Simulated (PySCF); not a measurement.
**AlBrF (SMILES [F][Al][Br]) at 5 levels**

Wanted: a comparison of 5 runs (U-wB97X-V/STO-6G, UB2PLYP/STO-6G, UB3LYP/STO-6G, UM06-2X/STO-6G, UPBE0/STO-6G) of AlBrF. 

The calculation is run with PySCF 2.14.0.

14 further runs of the same task are left out: 9 for a known fault of the program, 5 set aside as unsound or not needed.

### 1 Starting point

The species is AlBrF (3 atoms), meant as a doublet with charge 0. SMILES: `[F][Al][Br]`. The Al2–Br3 distance was set to 4.984 Å, away from the relaxed value. At this shape a bond of the SMILES string is far longer than usual.

Bond lengths: F1–Al2 1.648 Å.

### 2 The energy at U-wB97X-V/STO-6G (run 1)

mol.xyz reads:

```xyz
3
AlBrF
F     -3.506768     1.190598    -1.800483
Al    -2.826768    -0.294202    -1.578783
Br     1.549000    -0.613200     0.786200
```

job.py reads:

```python
from pyscf import gto, dft

mol = gto.Mole()
mol.atom = 'mol.xyz'
mol.charge = 0
mol.spin = 1
mol.basis = 'sto-6g'
mol.max_memory = 1860
mol.verbose = 3
mol.build()

myscf = dft.UKS(mol)
myscf.xc = 'wb97x-v'
myscf.conv_tol = 1e-10
myscf.grids.level = 5
myscf.nlcgrids.level = 1
myscf.kernel()
if not myscf.converged:
    myscf = myscf.newton().run(myscf.mo_coeff, myscf.mo_occ)

energy = myscf.e_tot
print('Final energy', energy)
```

Started as:

```sh
$ OMP_NUM_THREADS=1 python job.py
```

What it wrote:

```text
WARN: HOMO -0.321582602498997 >= LUMO -0.321582602498998

WARN: HOMO 0.023890191919301 >= LUMO 0.0239018452849399

converged SCF energy = -2901.52819291088  <S^2> = 0.75000003  2S+1 = 2
Final energy -2901.5281929108805
```

Run time: 98 s. Hardware: 1 thread of Intel Xeon Platinum 8259CL at 2.50GHz (Skylake/Cascade Lake), shared host; peak memory 0.26 GiB.

### 3 The energy at UB2PLYP/STO-6G (run 2)

run.py reads:

```python
from pyscf import gto, dft, mp

molecule = gto.M(
    atom='F -3.506768 1.190598 -1.800483; Al -2.826768 -0.294202 -1.578783; Br 1.549000 -0.613200 0.786200',
    spin=1,
    charge=0,
    verbose=4,
    max_memory=1860,
    basis='sto-6g',
)

ks = dft.UKS(molecule)
ks.xc = '0.53*HF + 0.47*B88, 0.73*LYP'
ks.conv_tol = 1e-10
ks.grids.level = 5
ks.kernel()
if not ks.converged:
    ks = ks.newton().run(ks.mo_coeff, ks.mo_occ)

pt = mp.MP2(ks, frozen=15).run()
etot = ks.e_tot + 0.27 * pt.e_corr
print('PT2 part  %.8f' % (0.27 * pt.e_corr))
print('E(%s) = %.9f' % ('B2PLYP', etot))
```

Started as:

```sh
$ OMP_NUM_THREADS=1 python run.py
```

What it wrote:

```text
PySCF version 2.14.0

[INPUT] num. atoms = 3
[INPUT] num. electrons = 57
[INPUT] charge = 0
[INPUT] spin (= nelec alpha-beta = 2S) = 1
[INPUT] symmetry False subgroup None
[INPUT] Mole.unit = angstrom
[INPUT] Symbol           X                Y                Z      unit          X                Y                Z       unit  Magmom
[INPUT]  1 F     -3.506768000000   1.190598000000  -1.800483000000 AA   -6.626831102389   2.249904144455  -3.402419761935 Bohr   0.0
[INPUT]  2 Al    -2.826768000000  -0.294202000000  -1.578783000000 AA   -5.341817337685  -0.555961205299  -2.983467480119 Bohr   0.0
[INPUT]  3 Br     1.549000000000  -0.613200000000   0.786200000000 AA    2.927185766951  -1.158780059583   1.485702679133 Bohr   0.0

[... 43 lines left out ...]
WARN: HOMO -0.295428641324553 >= LUMO -0.29542864132455
[... 19 lines left out ...]
WARN: HOMO 0.0770155813985901 >= LUMO 0.0762253447060878
[... 10 lines left out ...]
WARN: HOMO 0.0574632013278282 >= LUMO 0.057506898097108
[... 6 lines left out ...]
WARN: HOMO 0.0552108546924617 >= LUMO 0.0561208354782947
[... 132 lines left out ...]
converged SCF energy = -2901.16883438386  <S^2> = 0.75000007  2S+1 = 2.0000001
[... 1 line left out ...]
******** <class 'pyscf.mp.ump2.UMP2'> ********
nocc = (np.int64(14), np.int64(13)), nmo = (17, 17)
frozen orbitals 15
E(UMP2) = -2901.23905205824  E_corr = -0.0702176743830632
E(SCS-UMP2) = -2901.24004981454  E_corr = -0.0712154306808189
E_corr(same-spin) = -0.0150528214371426
E_corr(oppo-spin) = -0.0551648529459206
PT2 part  -0.01895877
E(B2PLYP) = -2901.187793156
```

Wall time 27 s (1 thread of Intel Xeon Platinum 8259CL at 2.50GHz (Skylake/Cascade Lake), shared host); peak memory 0.26 GiB.

Run 3 isn't shown in full; the table further down has it.

### 4 A single-point energy at UM06-2X/STO-6G (run 4)

calc.py reads:

```python
from pyscf import gto, dft

molecule = gto.Mole()
molecule.atom = [
    ('F', (-3.506768, 1.190598, -1.800483)),
    ('Al', (-2.826768, -0.294202, -1.578783)),
    ('Br', (1.549000, -0.613200, 0.786200)),
]
molecule.basis = 'sto-6g'
molecule.verbose = 4
molecule.max_memory = 1860
molecule.charge = 0
molecule.spin = 1
molecule.build()

myscf = dft.UKS(molecule)
myscf.xc = 'm06-2x'
myscf.grids.level = 5
myscf.conv_tol = 1e-10
myscf.kernel()
if not myscf.converged:
    myscf = myscf.newton().run(myscf.mo_coeff, myscf.mo_occ)

e_tot = myscf.e_tot
print(f'total energy: {e_tot:.8f} hartree')
```

Started as:

```sh
$ OMP_NUM_THREADS=1 python calc.py
```

What it wrote:

```text
PySCF version 2.14.0

[INPUT] num. atoms = 3
[INPUT] num. electrons = 57
[INPUT] charge = 0
[INPUT] spin (= nelec alpha-beta = 2S) = 1
[INPUT] symmetry False subgroup None
[INPUT] Mole.unit = angstrom
[INPUT] Symbol           X                Y                Z      unit          X                Y                Z       unit  Magmom
[INPUT]  1 F     -3.506768000000   1.190598000000  -1.800483000000 AA   -6.626831102389   2.249904144455  -3.402419761935 Bohr   0.0
[INPUT]  2 Al    -2.826768000000  -0.294202000000  -1.578783000000 AA   -5.341817337685  -0.555961205299  -2.983467480119 Bohr   0.0
[INPUT]  3 Br     1.549000000000  -0.613200000000   0.786200000000 AA    2.927185766951  -1.158780059583   1.485702679133 Bohr   0.0

[... 42 lines left out ...]
[... the frontier-level lines of each cycle are left out ...]
[... 5 lines left out ...]
[... 11 lines left out ...]
[... 3 lines left out ...]
[... 67 lines left out ...]
converged SCF energy = -2901.69686615126  <S^2> = 0.75000713  2S+1 = 2.0000071
total energy: -2901.69686615 hartree
```

It took 41 s on 1 thread of Intel Xeon Platinum 8259CL at 2.50GHz (Skylake/Cascade Lake), shared host; peak memory 0.27 GiB.

### 5 The energy at UPBE0/STO-6G (run 5)

start.xyz reads:

```xyz
3
AlBrF
F     -3.506768     1.190598    -1.800483
Al    -2.826768    -0.294202    -1.578783
Br     1.549000    -0.613200     0.786200
```

calc.py reads:

```python
from pyscf import gto, dft

system = gto.M(
    atom='start.xyz',
    basis='sto-6g',
    charge=0,
    verbose=3,
    spin=1,
    max_memory=1860,
)

calc0 = dft.UKS(system)
calc0.xc = 'pbe0'
calc0.conv_tol = 1e-10
calc0.grids.level = 5
calc0.kernel()
if not calc0.converged:
    calc0 = calc0.newton().run(calc0.mo_coeff, calc0.mo_occ)

etot = calc0.e_tot
print('E = %.10f Eh' % etot)
```

Started as:

```sh
$ OMP_NUM_THREADS=1 python calc.py
```

What it wrote:

```text
WARN: HOMO 0.111277227857281 >= LUMO 0.111292604190483

WARN: HOMO 0.143908720818372 >= LUMO 0.14118999703371

WARN: HOMO 0.121903765336556 >= LUMO 0.121549090899839

SCF not converged.
SCF energy = -2901.34301623562 after 50 cycles  <S^2> = 0.75013616  2S+1 = 2.0001362
converged SCF energy = -2901.34320934988  <S^2> = 0.75012907  2S+1 = 2.0001291
E = -2901.3432093499 Eh
```

Wall time 61 s (1 thread of Intel Xeon Platinum 8259CL at 2.50GHz (Skylake/Cascade Lake), shared host); peak memory 0.38 GiB.

### 6 All runs side by side

```tsv
run	level	nlc grid	frozen core orbitals	energy (Eh)	dipole moment (D)	HOMO energy (eV)	LUMO energy (eV)	wall time
1	U-wB97X-V/STO-6G	1	–	-2901.528193	0.79	-4.11	-0.21	98 s
2	UB2PLYP/STO-6G	–	15	-2901.187793	1.06	-2.86	-0.75	27 s
3	UB3LYP/STO-6G	–	–	-2901.756856	3.49	-2.53	-1.89	82 s
4	UM06-2X/STO-6G	–	–	-2901.696866	0.88	-3.09	-1.41	41 s
5	UPBE0/STO-6G	–	–	-2901.343209	3.11	-2.60	-1.81	61 s
```

### 7 What came out

```
                                 quantity           value
                      run 5: total energy  -2901.34321 Eh
                     run 5: dipole moment          3.11 D
run 5: HOMO energy (highest over α and β)        -2.60 eV
 run 5: LUMO energy (lowest over α and β)        -1.81 eV
                              run 5: ⟨S²⟩           0.750
```

In words: The dipole moment (its size) runs from 0.79 D (U-wB97X-V/STO-6G) to 3.49 D (UB3LYP/STO-6G). Totals of different functionals can't be ranked against each other. In runs 1, 2, 3, 4, 5 the basis is minimal, so the values are rough. All runs together took 5.2 min, the longest 98 s.
